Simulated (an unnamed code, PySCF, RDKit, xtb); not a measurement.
# C5H9AlO: ranking a sample of isomers, part 3 of 3

A sample of isomers of C5H9AlO is drawn. Aim: find which of them has the lowest free energy at 298.15 K, then its properties. The sample is small against all isomers, and the most stable one of this formula need not be in it.

xtb, the unnamed code and PySCF; isolated molecules.

## 15. Electronic excitations (TD-PBE0/def2-SVPD)

An in-house driver calls PySCF's response routines at TD-PBE0/def2-SVPD; it has no typed input.

The program printed:

```text
coarse grid: 13720 points
cycle   1  E = -512.7092093380  dE =  4.596e-01  |g| = 7.516e-01  |ddm| = 5.989e+00
cycle   2  E = -512.5678499327  dE =  1.414e-01  |g| = 1.131e+00  |ddm| = 3.538e+00
cycle   3  E = -512.8259831822  dE = -2.581e-01  |g| = 1.904e-01  |ddm| = 2.113e+00
cycle   4  E = -512.8338676627  dE = -7.884e-03  |g| = 4.650e-02  |ddm| = 2.718e-01
cycle   5  E = -512.8343062899  dE = -4.386e-04  |g| = 2.270e-02  |ddm| = 9.343e-02
cycle   6  E = -512.8344405555  dE = -1.343e-04  |g| = 2.612e-03  |ddm| = 3.352e-02
cycle   7  E = -512.8344420957  dE = -1.540e-06  |g| = 4.839e-04  |ddm| = 8.324e-03
final grid: 127488 points
cycle   8  E = -512.9134791077  dE = -2.181e-05  |g| = 9.814e-03  |ddm| = 1.087e-01
cycle   9  E = -512.9134549360  dE =  2.417e-05  |g| = 1.465e-02  |ddm| = 3.284e-02
cycle  10  E = -512.9135004324  dE = -4.550e-05  |g| = 2.182e-03  |ddm| = 2.080e-02
cycle  11  E = -512.9135015618  dE = -1.129e-06  |g| = 2.032e-04  |ddm| = 2.822e-03
cycle  12  E = -512.9135015688  dE = -6.986e-09  |g| = 1.203e-04  |ddm| = 5.046e-04
cycle  13  E = -512.9135015724  dE = -3.593e-09  |g| = 2.091e-05  |ddm| = 2.822e-04
cycle  14  E = -512.9135015725  dE = -1.197e-10  |g| = 5.361e-06  |ddm| = 5.405e-05
converged SCF energy = -512.9135015725

Static polarisability (au): isotropic 90.408, principal 71.620 87.798 111.805

Singlet excitations
state   eV       nm        f      main configurations
  1   4.3004    288.3   0.01012   H->L 0.98
  2   5.3218    233.0   0.00371   H-1->L 0.61, H-2->L 0.34
  3   5.4798    226.3   0.00272   H->L+1 0.94
  4   6.0838    203.8   0.08478   H-2->L 0.49, H-1->L 0.27, H->L+2 0.11
  5   6.3342    195.7   0.01323   H->L+3 0.60, H->L+2 0.26, H-3->L 0.10
  6   6.4924    191.0   0.09630   H-3->L 0.76
  7   6.6332    186.9   0.13641   H->L+4 0.57, H->L+2 0.18, H->L+3 0.10
  8   6.7200    184.5   0.09918   H->L+2 0.30, H->L+4 0.17, H->L+3 0.14

Triplet excitations (Tamm-Dancoff, eV): 3.8491 3.9849 4.4181
```

The roots found:

```tsv
excited state	energy (eV)	strength
1	4.300	0.0101
2	5.322	0.0037
3	5.480	0.0027
4	6.084	0.0848
5	6.334	0.0132
6	6.492	0.0963
7	6.633	0.1364
8	6.720	0.0992
```

## 16. NMR shieldings (GIAO PBE0/pcSseg-1)

An in-house driver calls PySCF's response routines at GIAO PBE0/pcSseg-1; it has no typed input.

The program printed:

```text
coarse grid: 13720 points
cycle   1  E = -512.9497264846  dE =  5.185e-01  |g| = 7.895e-01  |ddm| = 3.511e+00
cycle   2  E = -512.8090619222  dE =  1.407e-01  |g| = 1.170e+00  |ddm| = 1.324e+00
cycle   3  E = -513.0720722840  dE = -2.630e-01  |g| = 1.992e-01  |ddm| = 9.001e-01
cycle   4  E = -513.0803846997  dE = -8.312e-03  |g| = 4.555e-02  |ddm| = 1.677e-01
cycle   5  E = -513.0807720991  dE = -3.874e-04  |g| = 2.366e-02  |ddm| = 4.560e-02
cycle   6  E = -513.0809132512  dE = -1.412e-04  |g| = 2.784e-03  |ddm| = 1.852e-02
cycle   7  E = -513.0809149407  dE = -1.690e-06  |g| = 5.694e-04  |ddm| = 2.365e-03
final grid: 127488 points
cycle   8  E = -513.1322150380  dE = -1.712e-05  |g| = 1.069e-02  |ddm| = 1.934e-02
cycle   9  E = -513.1321868565  dE =  2.818e-05  |g| = 1.614e-02  |ddm| = 1.663e-02
cycle  10  E = -513.1322384709  dE = -5.161e-05  |g| = 2.291e-03  |ddm| = 1.092e-02
cycle  11  E = -513.1322396632  dE = -1.192e-06  |g| = 2.358e-04  |ddm| = 1.801e-03
cycle  12  E = -513.1322396721  dE = -8.949e-09  |g| = 1.227e-04  |ddm| = 2.447e-04
cycle  13  E = -513.1322396758  dE = -3.706e-09  |g| = 2.435e-05  |ddm| = 1.026e-04
cycle  14  E = -513.1322396760  dE = -1.362e-10  |g| = 5.415e-06  |ddm| = 2.537e-05
converged SCF energy = -513.1322396760

GIAO shielding tensors (ppm)
atom      isotropic    diamagn.    paramagn.     s11        s22        s33       span
  0 C       26.505     255.408    -228.903   -108.634     26.838    161.310    269.944
  1 C       38.594     260.286    -221.692    -81.094     26.381    170.495    251.589
  2 C      197.903     254.119     -56.216    195.702    198.236    199.771      4.069
  3 C       87.799     256.830    -169.031    -15.419    127.792    151.023    166.441
  4 C       23.520     243.407    -219.888    -89.145     56.831    102.872    192.018
  5 Al     383.843     800.870    -417.027    292.965    356.104    502.459    209.494
  6 O      166.763     402.102    -235.339     91.283    152.203    256.804    165.521
  7 H       24.375      30.623      -6.247     21.430     24.010     27.686      6.256
  8 H       24.140      33.069      -8.929     21.540     23.440     27.440      5.900
  9 H       25.045      34.717      -9.672     22.496     25.256     27.384      4.888
 10 H       31.467      28.596       2.871     27.096     28.644     38.661     11.565
 11 H       31.468      31.157       0.311     26.815     28.665     38.924     12.109
 12 H       31.647      33.309      -1.662     27.179     28.530     39.233     12.054
 13 H       26.700      32.442      -5.742     23.855     26.186     30.060      6.204
 14 H       27.055      24.151       2.904     24.996     26.184     29.984      4.988
 15 H       24.394      26.549      -2.155     21.342     25.154     26.685      5.343
```

Isotropic shieldings (absolute, not shifts):

```tsv
atoms	shielding (ppm)
C1	26.5
C2	38.6
C3	197.9
C4	87.8
C5	23.5
Al6	383.8
O7	166.8
H8	24.38
H9	24.14
H10	25.05
H11	31.47
H12	31.47
H13	31.65
H14	26.70
H15	27.05
H16	24.39
```

## 17. The cation at the same geometry (PBE0/def2-SVPD)

Contents of input.yaml:

```yaml
crystal:
  periodic: [false, false, false]
  atoms:
    - {symbol: C, position_ang: [1.841446, 1.733004, -2.023213]}
    - {symbol: C, position_ang: [1.617460, 0.760541, -1.116577]}
    - {symbol: C, position_ang: [1.431161, -0.236222, 2.200505]}
    - {symbol: C, position_ang: [4.074301, 3.821865, 0.216693]}
    - {symbol: C, position_ang: [2.993403, 3.721792, 1.006507]}
    - {symbol: Al, position_ang: [1.828439, 1.042577, 0.794146]}
    - {symbol: O, position_ang: [2.358027, 2.590406, 1.333732]}
    - {symbol: H, position_ang: [1.697321, 1.581098, -3.102630]}
    - {symbol: H, position_ang: [2.185385, 2.734020, -1.729428]}
    - {symbol: H, position_ang: [1.279636, -0.208411, -1.519091]}
    - {symbol: H, position_ang: [2.343498, -0.507010, 2.760455]}
    - {symbol: H, position_ang: [0.733370, 0.189781, 2.941948]}
    - {symbol: H, position_ang: [0.987413, -1.171452, 1.822262]}
    - {symbol: H, position_ang: [4.529267, 2.942408, -0.250478]}
    - {symbol: H, position_ang: [4.524856, 4.799617, 0.035962]}
    - {symbol: H, position_ang: [2.559173, 4.616275, 1.478909]}
basis:
  gaussian: {orbitals: def2-SVPD}
total_charge: 1
magnetization: {spin_polarized: true, initial_magnetization: 1}
hamiltonian: {xc: {name: PBE0}}
```

The run is started by

```console
$ dft run input.yaml --threads 2 --pin off --max-ram 5220MiB --events-out events.jsonl --progress --plain --runs-dir runs
```

The program printed, shortened:

```text
Warning: RAYON_NUM_THREADS=2 ignored (pool sized by the plan → 2); use --threads N
[... 2 set-up lines as earlier in the session ...]
[...]
1851 factors; their error is unknown
[...]
mean field -13948.55276399 eV, -512.5998594081 hartree, gradient 7.7e-6 eV, S^2 0.760447; 3 other end points of the search recorded, 0 dependent functions left out
reference -13948.55280918 eV, -512.5998610687 hartree; 30, 29 occupied and 189, 190 virtual orbitals, 1851 factors
Total energy: -13948.55280918 eV, -512.5998610687 hartree
```

It took 52 s on 2 threads of Intel Xeon at 2.50GHz (Skylake/Cascade Lake), shared host; peak memory 0.93 GiB.

Difference from the parent: 8.53 eV.

## 18. The anion at the same geometry (PBE0/def2-SVPD)

input.yaml, as its differences from that of step 17:

```diff
@@ -21,4 +21,5 @@
   gaussian: {orbitals: def2-SVPD}
-total_charge: 1
+total_charge: -1
 magnetization: {spin_polarized: true, initial_magnetization: 1}
-hamiltonian: {xc: {name: PBE0}}
+hamiltonian: {xc: pbe0}
+scf: {lower_state_search: "off"}
```

The run is started by

```console
$ dft run input.yaml --threads 2 --pin off --max-ram 5220MiB --events-out events.jsonl --progress --plain --runs-dir runs
```

The program printed, shortened:

```text
Warning: RAYON_NUM_THREADS=2 ignored (pool sized by the plan → 2); use --threads N
[... 2 set-up lines as earlier in the session ...]
[...]
1851 factors; their error is unknown
[...]
mean field -13956.75761113 eV, -512.9013819791 hartree, gradient 7.1e-6 eV, S^2 0.762628; 0 other end points of the search recorded, 0 dependent functions left out
reference -13956.75766165 eV, -512.9013838354 hartree; 31, 30 occupied and 188, 189 virtual orbitals, 1851 factors
Total energy: -13956.75766165 eV, -512.9013838354 hartree
Checks for a lower state left out: stability, starts, cluster_reference, orbital_swaps, neighbouring_geometries, increment
```

It took 25 s on 2 threads of Intel Xeon at 2.50GHz (Skylake/Cascade Lake), shared host; peak memory 0.81 GiB.

Parent less the species with the added electron: -0.33 eV. In this basis the extra electron isn't bound at this geometry, so the number hangs on the basis; a diffuse state bound by the dipole can't be described by it.

## 19. The triplet at the same geometry (PBE0/def2-SVPD)

Contents of input.yaml:

```yaml
basis:
  gaussian:
    orbitals: def2-SVPD
crystal:
  periodic: [false, false, false]
  atoms:
    - symbol: C
      position_ang: [1.841446, 1.733004, -2.023213]
    - symbol: C
      position_ang: [1.617460, 0.760541, -1.116577]
    - symbol: C
      position_ang: [1.431161, -0.236222, 2.200505]
    - symbol: C
      position_ang: [4.074301, 3.821865, 0.216693]
    - symbol: C
      position_ang: [2.993403, 3.721792, 1.006507]
    - symbol: Al
      position_ang: [1.828439, 1.042577, 0.794146]
    - symbol: O
      position_ang: [2.358027, 2.590406, 1.333732]
    - symbol: H
      position_ang: [1.697321, 1.581098, -3.102630]
    - symbol: H
      position_ang: [2.185385, 2.734020, -1.729428]
    - symbol: H
      position_ang: [1.279636, -0.208411, -1.519091]
    - symbol: H
      position_ang: [2.343498, -0.507010, 2.760455]
    - symbol: H
      position_ang: [0.733370, 0.189781, 2.941948]
    - symbol: H
      position_ang: [0.987413, -1.171452, 1.822262]
    - symbol: H
      position_ang: [4.529267, 2.942408, -0.250478]
    - symbol: H
      position_ang: [4.524856, 4.799617, 0.035962]
    - symbol: H
      position_ang: [2.559173, 4.616275, 1.478909]
magnetization:
  spin_polarized: true
  initial_magnetization: 2
hamiltonian:
  xc: {name: PBE0}
total_charge: 0
```

The run is started by

```console
$ dft run input.yaml --threads 2 --pin off --max-ram 5220MiB --events-out events.jsonl --progress --plain --runs-dir runs
```

The program printed, shortened:

```text
Warning: RAYON_NUM_THREADS=2 ignored (pool sized by the plan → 2); use --threads N
[... 2 set-up lines as earlier in the session ...]
[...]
1851 factors; their error is unknown
[...]
mean field -13953.26151722 eV, -512.7729028975 hartree, gradient 1.2e-5 eV, S^2 2.007003; 5 other end points of the search recorded, 0 dependent functions left out
reference -13953.26156436 eV, -512.7729046298 hartree; 31, 29 occupied and 188, 190 virtual orbitals, 1851 factors
Total energy: -13953.26156436 eV, -512.7729046298 hartree
```

It took 56 s on 2 threads of Intel Xeon at 2.50GHz (Skylake/Cascade Lake), shared host; peak memory 0.94 GiB.

It lies 3.82 eV above the singlet.

## 20. What came out

The summary covers parts 1 to 3.

```
                                           quantity                                                                                                                             value
                             lowest structure found                                                                                       [CH2][CH][O][Al]([CH3])[CH][CH2] ‡, singlet
                                      next finalist                                                               [CH2][CH][CH][CH][O][AlH][CH3] ‡, singlet, 2.9 kcal/mol higher in G
          share at equilibrium, among the finalists                                                                                                                            99.3 %
                                             funnel  16 starts, 15 minima at GFN2-xTB from these starts (19 with those found later), 8 screening runs, 2 rescued, 5 relaxed, 4 ranked
                     dipole moment (PBE0/def2-SVPD)                                                                                                                            1.14 D
                       HOMO energy (PBE0/def2-SVPD)                                                                                                                          -6.55 eV
                       LUMO energy (PBE0/def2-SVPD)                                                                                                                          -1.21 eV
                     HOMO–LUMO gap (PBE0/def2-SVPD)                                                                                                                           5.34 eV
              lowest excitation (TD-PBE0/def2-SVPD)                                                                                                               4.30 eV (f = 0.010)
       strongest of the states computed, same level                                                                                                               6.63 eV (f = 0.136)
lowest triplet excitation, same level, Tamm-Dancoff                                                                                                                           3.85 eV
                         vertical ionisation energy                                                                                                                           8.53 eV
                         vertical electron affinity                                                                                -0.33 eV (unbound: the value depends on the basis)
                      vertical triplet less singlet                                                                                                                          +3.82 eV
```

In words: The search ends on `[CH2][CH][O][Al]([CH3])[CH][CH2]` ‡. The margin, 2.9 kcal/mol, is modest. With 5 minima in the window unscreened, the next finalist need not be the second lowest, and margin and share hold for the finalists alone. HF/def2-SVP and MP2/def2-SVP already put its bonding pattern lowest among the structures in one piece; r2SCAN-D4/def2-SVP, relaxed favours the singlet [CH2][CH][CH][CH][O][AlH][CH3] ‡. 5 minima inside the window were never screened. Lowest found is not proven lowest: the search is finite, and each finalist counts with one conformer. Only 4 drawn patterns were tried, so whole families of isomers are missing, and the result ranks only the part of this sample that was screened. The lowest isomer need not be the one that is made and kept in a bottle, which depends on barriers.

‡ marks the bonded skeleton alone, with all bonds drawn single: no Lewis structure was assigned that passes a check against the bond lengths.
